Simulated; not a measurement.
# SrB2Pt: what a guessed cell relaxes into, part 2 of 2

Aim: relax a trial structure of SrB2Pt and see where it ends.

DFT PBE, scalar-relativistic, plane waves, PAW.

## 3. Final relaxation

Input file input.yaml:

```yaml
crystal:
  lattice:
    - [4.45725484, 0.0, 0.0]
    - [0.0, 4.45725484, 0.0]
    - [0.0, 0.0, 3.15175512]
  atoms:
    - { symbol: Sr, position: [0.0, 0.0, 0.5] }
    - { symbol: B, position: [0.0, 0.5, 0.0] }
    - { symbol: B, position: [0.5, 0.0, 0.0] }
    - { symbol: Pt, position: [0.5, 0.5, 0.5] }
basis:
  ecutwfc: 420
kpoints:
  mp_grid: { grid: [10, 10, 14] }
hamiltonian:
  xc: pbe
scf:
  occupations: { method: gaussian, width: 0.1 }
output:
  forces: true
  stress: true
  eigenvalues: true
  write_density: true
  write_potential: true
  elf: true
  volumetric_format: npy
relax:
  adjacent_minimum: "off"
  f_tol: 0.01
  max_steps: 80
  cell: { stress_tol: 0.05 }
```

Launch:

```bash
dft run input.yaml --threads 1 --pin off --max-ram 2048MiB --backend cpu --events-out ev --progress --plain --runs-dir out
```

The log of the run:

```text
Warning: RAYON_NUM_THREADS=1 ignored (pool sized by the plan → 1); use --threads N
Engine: dft, x86_64-unknown-linux-gnu
Pseudopotentials: kind: paw
Pseudopotential: Sr, paw, valence charge 10, recommended cutoff 420 eV (normal), Sr.paw
Pseudopotential: B, paw, valence charge 3, recommended cutoff 420 eV (normal), B.paw
Pseudopotential: Pt, paw, valence charge 18, recommended cutoff 420 eV (normal), Pt.paw
Functional definition: PBE
  parameter kappa = 0.804
  parameter beta = 0.06672455060314922
  exchange = pbe_x(kappa = kappa, mu = beta*pi^2/3)
  correlation = pbe_c(beta = beta)
Crystal: 4 atoms, lattice volume = 62.616 Å³
Basis set: ecut = 420 eV, 1243 PW (Γ), exchange–correlation on 60×60×48 points (8 copies of the dense FFT grid, shifted against one another)
Bands: 21, of which v1, the nominal top of the filled ones, is band 17 counted from 1 (16 counted from 0)
Symmetry: 16 space group operations
Space group: P4/mmm (ITA 123), of the structure as read, at distance tolerance 4.0e-5 Å
k-points: 168 of 1400
Non-local potential: Sr, projectors of the file, l = 0: 3, l = 1: 2, l = 2: 2
Non-local potential: B, projectors of the file, l = 0: 2, l = 1: 2, l = 2: 1
Non-local potential: Pt, projectors of the file, l = 0: 3, l = 1: 2, l = 2: 2, l = 3: 1
PAW form: soft (Blöchl's): semilocal exchange-correlation on the pseudo side does not see the compensation charge
PAW one-centre angular grid: Sr, 110 points (default); XC on 64 Gauss nodes
PAW one-centre angular grid: B, 110 points (default); XC on 64 Gauss nodes
PAW one-centre angular grid: Pt, 590 points (default); XC on 64 Gauss nodes
Initial density: superposition of atomic densities (neutral atoms: chi_scale 0, normalization atom), corrected by the library's trained network
Initial wavefunctions: pseudopotential atomic-orbital guess
Functional: x = pbe(κ = 0.804, μ = 0.2195149727645171), c = pbe(β = 0.06672455060314922)
SCF iter   1: F=—  HF=-16373.989615 eV  |F-HF|=—  |Δ(HF+E_count)|=         —  Δρ=4.04e-3  dr2=9.27e-3  ethr=1.77e-3  ⟨swp⟩=6.9  Hψ=19281  notcnv=0
preconditioner: auto → Kerker (q_TF=auto, 2.464 Å⁻¹)  [metal: Δε(μ)=0.004 eV  Ē_g=8.150 eV  σ=0.100 eV  W_gap=0.02  n_scr=18 (ndim 8)  ℏωp=23.0 eV  f_vac=0.000  D(μ)=2.68/eV (n_scr^D=18)]
SCF iter   2: F=—  HF=-16373.990128 eV  |F-HF|=—  |Δ(HF+E_count)|=   5.13e-4  Δρ=2.17e-3  dr2=2.05e-3  ethr=2.73e-5  ⟨swp⟩=2.2  Hψ=6163  notcnv=0
SCF iter   3: F=—  HF=-16373.989651 eV  |F-HF|=—  |Δ(HF+E_count)|=   4.78e-4  Δρ=5.52e-4  dr2=2.19e-4  ethr=6.03e-6  ⟨swp⟩=2.1  Hψ=5572  notcnv=0
SCF iter   4: F=—  HF=-16373.989626 eV  |F-HF|=—  |Δ(HF+E_count)|=   2.45e-5  Δρ=1.92e-4  dr2=2.19e-5  ethr=6.43e-7  ⟨swp⟩=2.4  Hψ=5487  notcnv=0
SCF iter   5: F=—  HF=-16373.989615 eV  |F-HF|=—  |Δ(HF+E_count)|=   1.10e-5  Δρ=2.52e-5  dr2=2.92e-7  ethr=6.44e-8  ⟨swp⟩=2.4  Hψ=5095  notcnv=0
SCF iter   6: F=-16373.989615 eV  HF=-16373.989615 eV  |F-HF|=1.15e-9  |Δ(HF+E_count)|=   1.08e-7  Δρ=5.62e-6  dr2=1.39e-8  ethr=2.94e-10  ⟨swp⟩=10.8  Hψ=27961  notcnv=0
SCF 1 converged in 6 iterations: F = -16373.989615 eV  dr2 = 1.39e-8
relax step   1: F+E_penalty+E_count = -16373.98961514 eV  Δ(F+E_penalty+E_count) = +0.000e0 eV  max|allowed force component| = 1.098e-28 eV/Å  Δτ_max = 0.0000 Å  P = -1.896 GPa  Ω = 62.616 Å³  (6 SCF iters, dr2 threshold 1.00e-7 eV, accepted)
Crystal: 4 atoms, lattice volume = 59.478 Å³
Basis set: ecut = 420 eV, 1163 PW (Γ), exchange–correlation on 60×60×48 points (8 copies of the dense FFT grid, shifted against one another)
Initial density: handed on by an earlier stage of this run
Initial wavefunctions: those handed on with the density
iter 1 solved again at ethr=1.04e-3 eV; its pass at ethr=3.10e-3 eV (dr2=3.55e-1 eV) is discarded
SCF iter   1: F=—  HF=-16374.032461 eV  |F-HF|=—  |Δ(HF+E_count)|=         —  Δρ=1.61e-2  dr2=3.53e-1  ethr=1.04e-3  ⟨swp⟩=1.0  Hψ=21532  notcnv=0
preconditioner: auto → Kerker (q_TF=auto, 2.485 Å⁻¹)  [metal: Δε(μ)=0.007 eV  Ē_g=8.288 eV  σ=0.100 eV  W_gap=0.04  n_scr=18 (ndim 8)  ℏωp=23.6 eV  f_vac=0.000  D(μ)=2.55/eV (n_scr^D=18)]
SCF iter   2: F=—  HF=-16373.999125 eV  |F-HF|=—  |Δ(HF+E_count)|=   3.33e-2  Δρ=7.22e-3  dr2=7.92e-2  ethr=1.04e-3  ⟨swp⟩=1.0  Hψ=3530  notcnv=0
SCF iter   3: F=—  HF=-16373.988374 eV  |F-HF|=—  |Δ(HF+E_count)|=   1.08e-2  Δρ=1.51e-3  dr2=2.86e-3  ethr=2.33e-4  ⟨swp⟩=1.2  Hψ=3564  notcnv=0
SCF iter   4: F=—  HF=-16373.987780 eV  |F-HF|=—  |Δ(HF+E_count)|=   5.94e-4  Δρ=2.96e-4  dr2=4.90e-5  ethr=8.42e-6  ⟨swp⟩=2.2  Hψ=5365  notcnv=0
SCF iter   5: F=—  HF=-16373.987756 eV  |F-HF|=—  |Δ(HF+E_count)|=   2.35e-5  Δρ=5.12e-5  dr2=1.86e-6  ethr=1.44e-7  ⟨swp⟩=2.1  Hψ=5112  notcnv=0
SCF iter   6: F=-16373.987756 eV  HF=-16373.987756 eV  |F-HF|=2.20e-7  |Δ(HF+E_count)|=   8.37e-8  Δρ=1.69e-5  dr2=2.90e-7  ethr=1.18e-9  ⟨swp⟩=12.1  Hψ=29939  notcnv=0
SCF 2 converged in 6 iterations: F = -16373.987756 eV  dr2 = 2.90e-7
relax step   2: F+E_penalty+E_count = -16373.98775604 eV  Δ(F+E_penalty+E_count) = +1.859e-3 eV  max|allowed force component| = 2.835e-29 eV/Å  Δτ_max = 0.0000 Å  P = +3.575 GPa  Ω = 59.478 Å³  energy of the carried Pulay correction = +1.333e-3 eV  (6 SCF iters, dr2 threshold 4.00e-7 eV, rejected (line search))
Crystal: 4 atoms, lattice volume = 61.538 Å³
Basis set: ecut = 420 eV, 1195 PW (Γ), exchange–correlation on 60×60×48 points (8 copies of the dense FFT grid, shifted against one another)
iter 1 solved again at ethr=5.22e-4 eV; its pass at ethr=3.10e-3 eV (dr2=1.77e-1 eV) is discarded
SCF iter   1: F=—  HF=-16374.032721 eV  |F-HF|=—  |Δ(HF+E_count)|=         —  Δρ=1.09e-2  dr2=1.78e-1  ethr=5.22e-4  ⟨swp⟩=1.0  Hψ=20338  notcnv=0
preconditioner: auto → Kerker (q_TF=auto, 2.471 Å⁻¹)  [metal: Δε(μ)=0.007 eV  Ē_g=8.247 eV  σ=0.100 eV  W_gap=0.04  n_scr=18 (ndim 8)  ℏωp=23.2 eV  f_vac=0.000  D(μ)=2.59/eV (n_scr^D=18)]
SCF iter   2: F=—  HF=-16374.014216 eV  |F-HF|=—  |Δ(HF+E_count)|=   1.85e-2  Δρ=4.74e-3  dr2=3.94e-2  ethr=5.22e-4  ⟨swp⟩=1.0  Hψ=3528  notcnv=0
SCF iter   3: F=—  HF=-16374.008785 eV  |F-HF|=—  |Δ(HF+E_count)|=   5.43e-3  Δρ=1.04e-3  dr2=1.05e-3  ethr=1.16e-4  ⟨swp⟩=1.3  Hψ=3587  notcnv=0
SCF iter   4: F=—  HF=-16374.008555 eV  |F-HF|=—  |Δ(HF+E_count)|=   2.31e-4  Δρ=2.24e-4  dr2=5.26e-5  ethr=3.08e-6  ⟨swp⟩=2.4  Hψ=5595  notcnv=0
SCF iter   5: F=—  HF=-16374.008524 eV  |F-HF|=—  |Δ(HF+E_count)|=   3.04e-5  Δρ=8.33e-5  dr2=5.42e-6  ethr=1.55e-7  ⟨swp⟩=2.0  Hψ=5010  notcnv=0
SCF iter   6: F=—  HF=-16374.008519 eV  |F-HF|=—  |Δ(HF+E_count)|=   5.60e-6  Δρ=1.24e-5  dr2=1.44e-7  ethr=1.60e-8  ⟨swp⟩=2.1  Hψ=4594  notcnv=0
SCF iter   7: F=—  HF=-16374.008520 eV  |F-HF|=—  |Δ(HF+E_count)|=   1.21e-6  Δρ=2.54e-6  dr2=4.17e-9  ethr=4.22e-10  ⟨swp⟩=2.2  Hψ=5203  notcnv=0
SCF iter   8: F=—  HF=-16374.008520 eV  |F-HF|=—  |Δ(HF+E_count)|=  1.02e-10  Δρ=5.31e-7  dr2=1.32e-10  ethr=1.23e-11  ⟨swp⟩=2.2  Hψ=5491  notcnv=0
SCF iter   9: F=-16374.008520 eV  HF=-16374.008520 eV  |F-HF|=3.64e-12  |Δ(HF+E_count)|=  1.82e-11  Δρ=1.14e-7  dr2=6.10e-12  ethr=1.00e-12  ⟨swp⟩=6.8  Hψ=17929  notcnv=0
SCF 3 converged in 9 iterations: F = -16374.008520 eV  dr2 = 6.10e-12
relax step   3: F+E_penalty+E_count = -16374.00851995 eV  Δ(F+E_penalty+E_count) = -1.890e-2 eV  max|allowed force component| = 2.914e-29 eV/Å  Δτ_max = 0.0000 Å  P = +0.175 GPa  Ω = 61.538 Å³  energy of the carried Pulay correction = +4.568e-4 eV  (9 SCF iters, accepted)
[... from here on, the SCF cycles and remarks between the steps are left out ...]
relax step   4: F+E_penalty+E_count = -16374.01754635 eV  Δ(F+E_penalty+E_count) = -9.026e-3 eV  max|allowed force component| = 1.171e-31 eV/Å  Δτ_max = 0.0000 Å  P = +1.081 GPa  Ω = 61.492 Å³  energy of the carried Pulay correction = +4.901e-4 eV  (6 SCF iters, dr2 threshold 4.00e-7 eV, accepted)
relax step   5: F+E_penalty+E_count = -16374.04105691 eV  Δ(F+E_penalty+E_count) = -2.351e-2 eV  max|allowed force component| = 9.565e-30 eV/Å  Δτ_max = 0.0000 Å  P = +1.297 GPa  Ω = 62.261 Å³  energy of the carried Pulay correction = +1.952e-4 eV  (6 SCF iters, dr2 threshold 4.00e-7 eV, accepted)
relax step   6: F+E_penalty+E_count = -16374.06932648 eV  Δ(F+E_penalty+E_count) = -2.827e-2 eV  max|allowed force component| = 5.690e-29 eV/Å  Δτ_max = 0.0000 Å  P = +1.294 GPa  Ω = 63.082 Å³  energy of the carried Pulay correction = -1.079e-4 eV  (6 SCF iters, dr2 threshold 4.00e-7 eV, accepted)
relax step   7: F+E_penalty+E_count = -16374.07570731 eV  Δ(F+E_penalty+E_count) = -6.381e-3 eV  max|allowed force component| = 3.451e-31 eV/Å  Δτ_max = 0.0000 Å  P = -0.242 GPa  Ω = 64.610 Å³  energy of the carried Pulay correction = -6.897e-4 eV  (6 SCF iters, dr2 threshold 4.00e-7 eV, accepted)
relax step   8: F+E_penalty+E_count = -16374.07814817 eV  Δ(F+E_penalty+E_count) = -2.441e-3 eV  max|allowed force component| = 9.516e-30 eV/Å  Δτ_max = 0.0000 Å  P = +0.015 GPa  Ω = 64.297 Å³  energy of the carried Pulay correction = -5.769e-4 eV  (6 SCF iters, dr2 threshold 4.00e-7 eV, accepted)
relax step   9: F+E_penalty+E_count = -16374.08707491 eV  Δ(F+E_penalty+E_count) = -8.927e-3 eV  max|allowed force component| = 9.590e-30 eV/Å  Δτ_max = 0.0000 Å  P = +0.214 GPa  Ω = 64.297 Å³  stress off target by 6.21e-1 GPa  SCF on the basis re-selected at this cell (its energy is not comparable with the rows above)  (6 SCF iters)
relax step  10: F+E_penalty+E_count = -16374.08856538 eV  Δ(F+E_penalty+E_count) = -1.490e-3 eV  max|allowed force component| = 9.516e-30 eV/Å  Δτ_max = 0.0000 Å  P = +0.051 GPa  Ω = 64.550 Å³  energy of the carried Pulay correction = -9.884e-5 eV  (6 SCF iters, dr2 threshold 4.00e-7 eV, accepted)
relax step  11: F+E_penalty+E_count = -16374.08864566 eV  Δ(F+E_penalty+E_count) = -8.028e-5 eV  max|allowed force component| = 1.233e-31 eV/Å  Δτ_max = 0.0000 Å  P = +0.010 GPa  Ω = 64.616 Å³  energy of the carried Pulay correction = -1.250e-4 eV  (6 SCF iters, dr2 threshold 6.50e-8 eV, accepted)
iter 1 solved again at ethr=1.61e-6 eV; its pass at ethr=3.10e-3 eV (dr2=5.49e-4 eV) is discarded
SCF iter   1: F=—  HF=-16374.088772 eV  |F-HF|=—  |Δ(HF+E_count)|=         —  Δρ=4.00e-5  dr2=6.00e-8  ethr=1.61e-6  ⟨swp⟩=3.0  Hψ=28687  notcnv=0
eigensolver tolerance schedule: the retry pair's looser diagonalisation over-reported the residual by 9146.71 of it (diagonalisation noise at an unbounded share of the residual, at the tolerance the schedule requests for it); recorded, not acted on — ethr = c·dr2/N_el stays at c = 1.0e-1
preconditioner: auto → Kerker (q_TF=auto, 2.451 Å⁻¹)  [metal: Δε(μ)=0.004 eV  Ē_g=8.120 eV  σ=0.100 eV  W_gap=0.02  n_scr=18 (ndim 8)  ℏωp=22.6 eV  f_vac=0.000  D(μ)=2.48/eV (n_scr^D=18)]
SCF iter   2: F=—  HF=-16374.088775 eV  |F-HF|=—  |Δ(HF+E_count)|=   2.73e-6  Δρ=2.02e-5  dr2=1.45e-8  ethr=1.76e-10  ⟨swp⟩=3.6  Hψ=8866  notcnv=0
SCF iter   3: F=—  HF=-16374.088776 eV  |F-HF|=—  |Δ(HF+E_count)|=   9.27e-7  Δρ=1.59e-6  dr2=3.00e-10  ethr=4.26e-11  ⟨swp⟩=2.0  Hψ=6400  notcnv=0
SCF iter   4: F=—  HF=-16374.088776 eV  |F-HF|=—  |Δ(HF+E_count)|=   3.97e-9  Δρ=3.17e-7  dr2=5.10e-11  ethr=1.00e-12  ⟨swp⟩=2.0  Hψ=5048  notcnv=0
iter 5 did not close the SCF: its close was put off for the readings that it lacked (scf_convergence_deferred on its scf_iter line)
SCF iter   5: F=-16374.088776 eV  HF=-16374.088776 eV  |F-HF|=1.09e-11  |Δ(HF+E_count)|=  5.46e-12  Δρ=7.19e-8  dr2=4.37e-12  ethr=1.00e-12  ⟨swp⟩=1.0  Hψ=3528  notcnv=0
iter 6 did not close the SCF: its close was put off for the readings that it lacked (scf_convergence_deferred on its scf_iter line)
SCF iter   6: F=-16374.088776 eV  HF=-16374.088776 eV  |F-HF|=0.00e0  |Δ(HF+E_count)|=  7.28e-12  Δρ=1.11e-8  dr2=5.41e-14  ethr=1.00e-12  ⟨swp⟩=1.0  Hψ=3528  notcnv=0
iter 7 did not close the SCF: its close was put off for the readings that it lacked (scf_convergence_deferred on its scf_iter line)
SCF iter   7: F=-16374.088776 eV  HF=-16374.088776 eV  |F-HF|=7.28e-12  |Δ(HF+E_count)|=  3.64e-12  Δρ=2.30e-9  dr2=2.27e-15  ethr=1.00e-12  ⟨swp⟩=1.0  Hψ=3528  notcnv=0
iter 8 did not close the SCF: its close was put off for the readings that it lacked (scf_convergence_deferred on its scf_iter line)
SCF iter   8: F=-16374.088776 eV  HF=-16374.088776 eV  |F-HF|=3.64e-12  |Δ(HF+E_count)|=  3.64e-12  Δρ=8.38e-10  dr2=3.86e-16  ethr=1.00e-12  ⟨swp⟩=1.0  Hψ=3528  notcnv=0
SCF iter   9: F=-16374.088776 eV  HF=-16374.088776 eV  |F-HF|=3.64e-12  |Δ(HF+E_count)|=    0.00e0  Δρ=2.63e-10  dr2=2.78e-17  ethr=1.00e-12  ⟨swp⟩=2.5  Hψ=10094  notcnv=0
SCF 12 converged in 9 iterations: F = -16374.088776 eV  dr2 = 2.78e-17
relax step  12: F+E_penalty+E_count = -16374.08877581 eV  Δ(F+E_penalty+E_count) = -1.302e-4 eV  max|allowed force component| = 9.516e-30 eV/Å  Δτ_max = 0.0000 Å  P = +0.008 GPa  Ω = 64.616 Å³  stress off target by 3.16e-2 GPa  SCF on the basis re-selected at this cell (its energy is not comparable with the rows above)  (9 SCF iters)
basis re-selected at this cell: Δ(F+E_penalty+E_count) = -1.302e-4 eV, ΔP = -0.002 GPa vs the last step (what re-selecting the basis moved, of the pressure what is left beyond the Pulay correction that the steps carried, after the strain that the cell walked since its last selection, with what the two solves' SCF thresholds leave and, on support functions, any second-order correction that the steps lacked; it is no measure of the basis error at this ecutwfc). This SCF's stress stands 3.16e-2 GPa from its target on what of the cell is left free (relax.cell.stress_tol is 5.00e-2 GPa) and its largest allowed force component is 9.52e-30 eV/Å (relax.f_tol is 1.00e-2 eV/Å): within both
SCF converged after 9 iterations
Free energy (F): -16374.088776 eV
Harris-Foulkes:  -16374.088776 eV  (|F-HF|=3.64e-12)
Internal energy: -16374.076368 eV  (E = F + TS)
E sigma→0 (E₀):  -16374.082572 eV
Entropy (-TS):   -0.012407 eV (-3.102 meV/atom)
Fermi energy:    11.284268 eV
--- Per-component energies (eV) ---
  E_band       = -341.216226
  E_kinetic    = 962.933239
  E_local      = -3009.024321  (includes V_loc(G=0)·N_el)
  E_nonlocal   = 432.669826
  E_hartree    = 1071.019592
  E_xc         = -494.092088
  E_vxc        = -534.227942  (∫ρ·V_xc dr)
  E_paw        = -12306.046701  (= ΣΔE_a)
  E_vpaw       = -335.606397  (= ΣTr[D̂ρ^β])
  E_aug_tail   = 0.000185  (compensation charges beyond the density's cutoff)
  E_ewald      = -3031.536100
  E_smearing   = -0.012407  (= −TS)
  E_closure    = -0.000000  (closes the sum)
  Σ components = -16374.088776   (vs F -16374.088776, Δ=0.00e0)
--- Forces (eV/Å), atoms counted from 1 ---
  atom   1  Sr     0.00000000     0.00000000     0.00000000
  atom   2  B      0.00000000     0.00000000     0.00000000
  atom   3  B      0.00000000     0.00000000     0.00000000
  atom   4  Pt     0.00000000    -0.00000000     0.00000000
  max |Σ_I F_I| component: 1.26e-29 eV/Å
--- Stress (GPa, compression-positive) ---
       -0.003628       0.000000       0.000000
        0.000000      -0.003628       0.000000
        0.000000       0.000000       0.031622
  P = ⅓ Tr σ = 0.0081 GPa (0.081 kbar)
--- Band table (eV; the first three rows and the last of 168) ---
  k-point 0: bands = ["-86.6132", "-40.8656", "-40.8656", "-40.7817", "-22.0203", "-4.2935", "-4.2935", "-4.0292", "2.5124", "5.6760", "8.2265", "8.2752", "9.0477", "9.0477", "10.5529", "10.5529", "11.0269", "11.7129", "11.9994", "13.7078", "14.7486"]
  k-point 1: bands = ["-86.6132", "-40.8656", "-40.8656", "-40.7821", "-22.0182", "-4.2885", "-4.2885", "-4.0676", "2.5899", "5.7142", "8.2170", "8.2809", "8.8724", "8.8724", "10.7356", "10.7356", "10.9126", "11.2379", "12.5082", "13.6866", "14.6715"]
  k-point 2: bands = ["-86.6131", "-40.8655", "-40.8655", "-40.7831", "-22.0122", "-4.2744", "-4.2744", "-4.1725", "2.8145", "5.8276", "8.1620", "8.2970", "8.5105", "8.5105", "10.5941", "10.6884", "11.0985", "11.0985", "13.2015", "13.6399", "14.5362"]
  k-point 167: bands = ["-86.6131", "-40.8662", "-40.8662", "-40.7889", "-21.9584", "-4.5917", "-4.4012", "-4.4012", "4.8674", "4.8674", "8.4821", "8.7277", "8.7588", "9.1088", "10.6578", "10.6780", "10.7876", "10.7876", "10.8454", "10.8454", "15.5612"]
--- Relaxed structure (10 steps of the walk, 9 accepted, 2 SCFs on fresh bases) ---
  F+E_penalty+E_count = -16374.08877581 eV   max|allowed force component| = 9.516e-30 eV/Å   (the final SCF, on the basis selected at the relaxed cell)
  cell:  # Å, volume = 64.6158 Å³
    - [4.197089687779339, -1.3781368352157703e-33, 0.0]
    - [-3.107563451957129e-33, 4.197089687779339, 0.0]
    - [0.0, 0.0, 3.66810968858405]
  atoms:
    - { symbol: Sr, position: [8.974071083129006e-35, 2.1910362806699124e-35, 0.5] }
    - { symbol: B, position: [-2.199791986558001e-34, 0.5, 0.0] }
    - { symbol: B, position: [0.5, -1.1340221481560694e-35, 0.0] }
    - { symbol: Pt, position: [0.5, 0.5, 0.5] }
```

It took 2.8 min on 1 thread of Intel Xeon Platinum 8175M at 2.50GHz (Skylake/Cascade Lake), shared host; peak memory 0.56 GiB.

Relaxation path:

```csv
step,E - E(step 1) (eV/cell),largest force component (eV/Å),pressure (GPa),volume (Å³)
1,0.0000,0.0000,-1.90,62.62
2,0.0019,0.0000,3.57,59.48
3,-0.0189,0.0000,0.17,61.54
4,-0.0279,0.0000,1.08,61.49
5,-0.0514,0.0000,1.30,62.26
6,-0.0797,0.0000,1.29,63.08
7,-0.0861,0.0000,-0.24,64.61
8,-0.0885,0.0000,0.02,64.30
9,-0.0975,0.0000,0.21,64.30
10,-0.0989,0.0000,0.05,64.55
11,-0.0990,0.0000,0.01,64.62
12,-0.0992,0.0000,0.01,64.62
```

Step 1 is the start. Steps 9, 12 each repeat the geometry before them on a plane-wave basis chosen anew, so the energy can jump there without any move. Step 2 was tried and not accepted.

|  | before | after | change |
| --- | --- | --- | --- |
| a (Å) | 4.457 | 4.197 | -5.8 % |
| b (Å) | 4.457 | 4.197 | -5.8 % |
| c (Å) | 3.152 | 3.668 | +16.4 % |
| volume (Å³/atom) | 15.65 | 16.15 | +3.2 % |
| shortest distance (Å) | 2.730 | 2.787 | +2.1 % |
| space group (0.01 Å) | P4/mmm | P4/mmm | same |

The run keeps the 16 symmetry operations of the start, so it could not have lowered the symmetry.

Density in a lattice plane of the grid's cell (edges 4.20 and 3.67 Å, at 0.000 of the third edge), which holds Sr and B.

Ten even steps from '0' (0.08 e/Å³) to '9' (2.62 e/Å³):
```
000000011111111111000000
000000001111111110000000
000000000111111100000000
111000000011111000000011
443210000000000000001234
886431000000000000013468
999742100000000000124799
689963100000000000136998
469963100000000000136996
689963100000000000136998
999742100000000000124799
886431000000000000013468
443210000000000000001234
111000000011111000000011
000000000111111100000000
000000001111111110000000
000000011111111111000000
000000011211011211000000
```
Columns run along the first of these edges and rows up along the second, over one cell in 24 and 18 even steps from the bottom left corner. Atoms in the plane (fractional): Sr at (0.00, 0.50), B at (0.50, 0.00).

ELF in the same plane.

Ten even steps from '0' (0.00) to '9' (0.85):
```
001236899841014899863210
000123689975457998632100
221111368998889986311112
765321136889998863112356
999752113577877531125799
999985211245554211258999
679997410123332101479997
136998510011211001589963
015898620011111002689851
136998510011211001589963
679997410123332101479997
999985211245554211258999
999752113577877531125799
765321136889998863112356
221111368998889986311112
000123689975457998632100
001236899841014899863210
011247999730003799974211
```
Columns run along the first of these edges and rows up along the second, over one cell in 24 and 18 even steps from the bottom left corner. Atoms in the plane (fractional): Sr at (0.00, 0.50), B at (0.50, 0.00).

Both are smooth fields of the valence electrons: close to the nuclei they are not physical.

Maxima of ELF outside the ion cores: 0.85 beside B, off the lines to its neighbours, 0.9 Å from B.

## 4. What came out

This closing draws on all 2 parts. Changes of volume or cell count from the first structure of part 1.

| quantity | value |
| --- | --- |
| symmetry at the end (tolerance 0.05 Å) | space group P4/mmm (No. 123) |
| conventional cell | a = 4.197 Å, b = 4.197 Å, c = 3.668 Å, α = 90.00°, β = 90.00°, γ = 90.00° |
| volume | 16.15 Å³/atom |
| energy over the elements | +1.25 eV/atom |
| gap on the mesh | none (metal) |

**Reading.** The space group P4/mmm (No. 123) is kept, and the volume per atom grows by 3.2 % from the first guess. With a positive formation energy it can't be a ground state. No finished test with a distortion of lower symmetry is shown, so the end may be a saddle point. Spin-orbit coupling is left out for Pt.
